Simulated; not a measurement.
**AlClH3NO: molecular dynamics**

The plan is to follow the molecule's vibrations and see whether its bonds hold. The start is relaxed first. Runs: 150 steps of 0.25 fs under a Langevin thermostat, set from 1000 K to 250 K by a schedule; 150 steps of 0.5 fs under a Langevin thermostat at 1000 K.

Program: an electronic-structure code. Level of theory: RKS BLYP-D4/cc-pVDZ. These are calculated values, not measurements.

**1. The starting structure**

Bond lengths: Al1–N2 1.920 Å, N2–H3 1.060 Å, N2–H4 1.060 Å, Al1–Cl5 2.230 Å, Al1–O6 1.780 Å, O6–H7 1.010 Å. Angles: Al1–N2–H3 120.0°, Al1–N2–H4 120.0°, H3–N2–H4 120.0°, N2–Al1–Cl5 120.0°, N2–Al1–O6 120.0°, Cl5–Al1–O6 120.0°, Al1–O6–H7 109.5°.

As a file:

```xyz
7

Al    0.0000    0.0000    0.0000
N     0.0000    0.0000    1.9200
H    -0.8770   -0.2713    2.4500
H     0.8770    0.2713    2.4500
Cl    1.9312    0.0000   -1.1150
O    -1.5415    0.0000   -0.8900
H    -2.0512   -0.8467   -0.6815
```

**2. Preparing the start**

input.yaml reads:

```yaml
crystal:
  periodic: [false, false, false]
  atoms:
    - { symbol: Al, position_ang: [0.0, 0.0, 0.0] }
    - { symbol: "N", position_ang: [0.0, 0.0, 1.92] }
    - { symbol: H, position_ang: [-0.877, -0.2713, 2.45] }
    - { symbol: H, position_ang: [0.877, 0.2713, 2.45] }
    - { symbol: Cl, position_ang: [1.9312, 0.0, -1.115] }
    - { symbol: O, position_ang: [-1.5415, 0.0, -0.89] }
    - { symbol: H, position_ang: [-2.0512, -0.8467, -0.6815] }
basis:
  gaussian: { orbitals: cc-pVDZ }
hamiltonian:
  xc: blyp
  dispersion: d4
relax:
  f_tol: 0.02
  max_steps: 40
```

Launch:

```bash
> dft run input.yaml --threads 1 --pin off --max-ram 2048MiB --backend cpu --events-out ev --progress --plain --runs-dir out
```

Standard output (excerpt; [...] marks lines left out):

```text
Warning: RAYON_NUM_THREADS=1 ignored (pool sized by the plan → 1); use --threads N
[...]
Functional definition: BLYP
[...]
1024 factors; their error is unknown
[...]
mean field -22708.33941060 eV, -834.5160810742 hartree, gradient 6.9e-5 eV, S^2 0.000000; 0 other end points of the search recorded, 0 dependent functions left out
[...]
reference -22708.33974885 eV, -834.5160935049 hartree; 24, 24 occupied and 55, 55 virtual orbitals, 1024 factors
relax step   1: F+E_penalty+E_count = -22708.60297753 eV  Δ(F+E_penalty+E_count) = +0.000e0 eV  max|allowed force component| = 1.699e0 eV/Å  Δτ_max = 0.0000 Å  (28 SCF iters, accepted)
[...]
relax step   3: F+E_penalty+E_count = -22709.03691281 eV  Δ(F+E_penalty+E_count) = -9.772e-2 eV  max|allowed force component| = 1.058e0 eV/Å  Δτ_max = 0.0982 Å  (30 SCF iters, accepted)
[...]
relax step   5: F+E_penalty+E_count = -22709.07399799 eV  Δ(F+E_penalty+E_count) = -3.709e-2 eV  max|allowed force component| = 9.887e-1 eV/Å  Δτ_max = 0.0949 Å  (30 SCF iters, accepted)
[...]
relax step   7: F+E_penalty+E_count = -22709.10618875 eV  Δ(F+E_penalty+E_count) = -6.811e-3 eV  max|allowed force component| = 1.229e-1 eV/Å  Δτ_max = 0.0642 Å  (28 SCF iters, accepted)
[...]
relax step   8: F+E_penalty+E_count = -22709.10904201 eV  Δ(F+E_penalty+E_count) = -2.853e-3 eV  max|allowed force component| = 7.166e-2 eV/Å  Δτ_max = 0.0634 Å  (28 SCF iters, accepted)
[...]
relax step   9: F+E_penalty+E_count = -22709.11002076 eV  Δ(F+E_penalty+E_count) = -9.788e-4 eV  max|allowed force component| = 1.003e-2 eV/Å  Δτ_max = 0.0285 Å  (30 SCF iters, accepted)
1024 factors; their error is unknown
mean field -22708.83054951 eV, -834.5341300962 hartree, gradient 1.6e-5 eV, S^2 0.000000; 1 other end points of the search recorded, 0 dependent functions left out
[...]
reference -22708.83087963 eV, -834.5341422279 hartree; 24, 24 occupied and 55, 55 virtual orbitals, 1024 factors
Total energy: -22709.11035089 eV, -834.5444126072 hartree
Atom 0 at     0.019508    -0.093784     0.034294 Å, force    -0.006413    -0.001770     0.001366 eV/Å
Atom 1 at     0.006503    -0.025274     1.817575 Å, force     0.002412    -0.000083    -0.005343 eV/Å
Atom 2 at    -0.809499    -0.143295     2.422544 Å, force    -0.001891    -0.002542     0.000739 eV/Å
Atom 3 at     0.844296     0.147796     2.379066 Å, force     0.000997     0.002598    -0.002332 eV/Å
Atom 4 at     1.877344     0.213099    -0.976986 Å, force    -0.000137    -0.000427     0.001144 eV/Å
Atom 5 at    -1.363593    -0.392834    -0.974166 Å, force     0.001959     0.000022     0.010033 eV/Å
Atom 6 at    -2.236059    -0.552407    -0.568827 Å, force     0.003074     0.002201    -0.005608 eV/Å
Dipole moment:    -0.425783    -0.056755     0.632192 e Å
```

Wall time 29 s (1 thread of Intel Xeon Platinum 8259CL at 2.50GHz (Skylake/Cascade Lake), shared host); peak memory 0.16 GiB.

Step by step:

```
step  energy from step 1 (eV)  largest force component (eV/Å)
   1                   0.0000                          1.6988
   2                  -0.3362                          1.1318
   3                  -0.4339                          1.0585
  4x                  -0.3894                          1.9048
   5                  -0.4710                          0.9887
   6                  -0.4964                          0.3103
   7                  -0.5032                          0.1229
   8                  -0.5061                          0.0717
   9                  -0.5070                          0.0100
```

Step 1 is the start. 1 step was tried and not accepted (4; marked x where the table lists them).

After: Bond lengths: Al1–N2 1.785 Å, N2–H3 1.023 Å, N2–H4 1.023 Å, Al1–Cl5 2.137 Å, Al1–O6 1.738 Å, O6–H7 0.975 Å. Angles: Al1–N2–H3 126.3°, Al1–N2–H4 123.3°, H3–N2–H4 110.4°, N2–Al1–Cl5 118.3°, N2–Al1–O6 125.5°, Cl5–Al1–O6 116.2°, Al1–O6–H7 119.9°.

**3. Run 1**

150 steps of 0.25 fs under a Langevin thermostat, set from 1000 K to 250 K by a schedule, from the relaxed start.

input.yaml reads:

```yaml
crystal:
  periodic: [false, false, false]
  atoms:
    - { symbol: Al, position_ang: [0.019508, -0.093784, 0.034294] }
    - { symbol: "N", position_ang: [0.006503, -0.025274, 1.817575] }
    - { symbol: H, position_ang: [-0.809499, -0.143295, 2.422544] }
    - { symbol: H, position_ang: [0.844296, 0.147796, 2.379066] }
    - { symbol: Cl, position_ang: [1.877344, 0.213099, -0.976986] }
    - { symbol: O, position_ang: [-1.363593, -0.392834, -0.974166] }
    - { symbol: H, position_ang: [-2.236059, -0.552407, -0.568827] }
basis:
  gaussian: { orbitals: cc-pVDZ }
hamiltonian:
  xc: blyp
  dispersion: d4
md:
  timestep: 0.25
  n_steps: 150
  ensemble: nvt_langevin
  temperature: 1000.0
  initial_velocities: maxwell_boltzmann
  seed: 975930
  friction: 0.02
  temperature_schedule:
    - { n_steps: 37, end_temperature: 1000.0 }
    - { n_steps: 113, end_temperature: 250.0 }
```

Launch:

```bash
> dft run input.yaml --threads 1 --pin off --max-ram 2048MiB --backend cpu --events-out ev --progress --plain --runs-dir out
```

Standard output (excerpt; [...] marks lines left out):

```text
Warning: RAYON_NUM_THREADS=1 ignored (pool sized by the plan → 1); use --threads N
[...]
Functional definition: BLYP
[...]
1024 factors; their error is unknown
[...]
mean field -22708.83054967 eV, -834.5341301023 hartree, gradient 4.4e-5 eV, S^2 0.000000; 0 other end points of the search recorded, 0 dependent functions left out
[...]
reference -22708.83088037 eV, -834.5341422553 hartree; 24, 24 occupied and 55, 55 virtual orbitals, 1024 factors
md step     0: t =     0.00 fs  T =   857.1 K (target 1000.0 K)  F+E_penalty+E_count = -22709.11002093 eV  E_kin = 0.775560 eV  (26 SCF iters)
[...]
md step    19: t =     4.75 fs  T =   993.9 K (target 1000.0 K)  F+E_penalty+E_count = -22709.00263458 eV  E_kin = 0.899326 eV  (30 SCF iters)
[...]
md step    38: t =     9.50 fs  T =   780.9 K (target 996.7 K)  F+E_penalty+E_count = -22708.87721945 eV  E_kin = 0.706540 eV  (30 SCF iters)
[...]
md step    57: t =    14.25 fs  T =   649.6 K (target 870.6 K)  F+E_penalty+E_count = -22708.67608722 eV  E_kin = 0.587756 eV  (31 SCF iters)
[...]
md step    74: t =    18.50 fs  T =   875.3 K (target 757.7 K)  F+E_penalty+E_count = -22708.74994881 eV  E_kin = 0.791950 eV  (30 SCF iters)
md step    75: t =    18.75 fs  T =   890.5 K (target 751.1 K)  F+E_penalty+E_count = -22708.74991262 eV  E_kin = 0.805780 eV  (30 SCF iters)
```

**4. The log goes on: dynamics from the start**

The log, continued (excerpt; [...] marks lines left out):

```text
md step    76: t =    19.00 fs  T =   895.0 K (target 744.5 K)  F+E_penalty+E_count = -22708.74745622 eV  E_kin = 0.809848 eV  (30 SCF iters)
[...]
md step    94: t =    23.50 fs  T =   929.6 K (target 625.0 K)  F+E_penalty+E_count = -22708.64787520 eV  E_kin = 0.841119 eV  (31 SCF iters)
[...]
md step   112: t =    28.00 fs  T =   783.8 K (target 505.5 K)  F+E_penalty+E_count = -22708.73916061 eV  E_kin = 0.709216 eV  (30 SCF iters)
[...]
md step   130: t =    32.50 fs  T =   554.6 K (target 386.1 K)  F+E_penalty+E_count = -22708.58884268 eV  E_kin = 0.501799 eV  (31 SCF iters)
[...]
md step   148: t =    37.00 fs  T =   447.9 K (target 266.6 K)  F+E_penalty+E_count = -22708.61118474 eV  E_kin = 0.405283 eV  (28 SCF iters)
[...]
md step   149: t =    37.25 fs  T =   427.5 K (target 260.0 K)  F+E_penalty+E_count = -22708.61781141 eV  E_kin = 0.386768 eV  (31 SCF iters)
[...]
md step   150: t =    37.50 fs  T =   442.1 K (target 253.3 K)  F+E_penalty+E_count = -22708.62350680 eV  E_kin = 0.400026 eV  (28 SCF iters)
Total energy: -22708.62384552 eV, -834.5265338649 hartree
Atom 0 at     0.110181     0.054768    -0.025137 Å, force    -0.060341    -1.245529     1.817804 eV/Å
Atom 1 at    -0.178479    -0.504501     1.810966 Å, force     0.447458     0.540261    -1.841210 eV/Å
Atom 2 at    -1.056082    -0.352692     2.313330 Å, force    -0.343534     0.176546    -0.288112 eV/Å
Atom 3 at     0.486115    -0.792746     2.532763 Å, force     0.501656     0.183828    -0.229705 eV/Å
Atom 4 at     1.971908     0.225931    -1.161263 Å, force    -0.460362     0.033929     0.635863 eV/Å
Atom 5 at    -1.205452    -0.158408    -1.125482 Å, force    -0.647644     0.406246    -0.168089 eV/Å
Atom 6 at    -2.168631    -0.070952    -0.946242 Å, force     0.562767    -0.095281     0.073448 eV/Å
Dipole moment:    -0.464133     0.114303     0.573402 e Å
```

It took 6.4 min on 1 thread of Intel Xeon Platinum 8259CL at 2.50GHz (Skylake/Cascade Lake), shared host; peak memory 0.15 GiB.

**5. Frames and traces**

One step in 11; energies are changes from step 0:

```
time (fs)  T (K)  potential energy change (meV/atom)
      0.0    857                                 0.0
      2.8    901                                27.0
      5.5   1171                                13.1
      8.2    915                                34.9
     11.0    673                                55.0
     13.8    664                                63.5
     16.5    801                                58.7
     19.2    931                                52.5
     22.0    981                                63.4
     24.8    836                                63.5
     27.5    808                                52.1
     30.2    635                                65.3
     33.0    561                                76.5
     35.8    454                                77.3
     37.5    442                                69.5
```

time (fs), T (K) and a bar:
```
      0.0        857 #####################
      1.8        915 ########################
      3.2        937 #########################
      5.0       1037 ##############################
      6.5        994 ############################
      8.2        915 ########################
      9.8        752 ################
     11.5        661 ###########
     13.0        572 #######
     14.8        654 ###########
     16.2        747 ###############
     18.0        995 ############################
     19.5        877 ######################
     21.2        869 ######################
     22.8        966 ##########################
     24.5        841 ####################
     26.0        895 #######################
     27.8        805 ##################
     29.2        741 ###############
     31.0        582 #######
     32.5        555 ######
     34.2        520 ####
     35.8        454 #
     37.5        442
```

(Continued in part 2 of 2.)
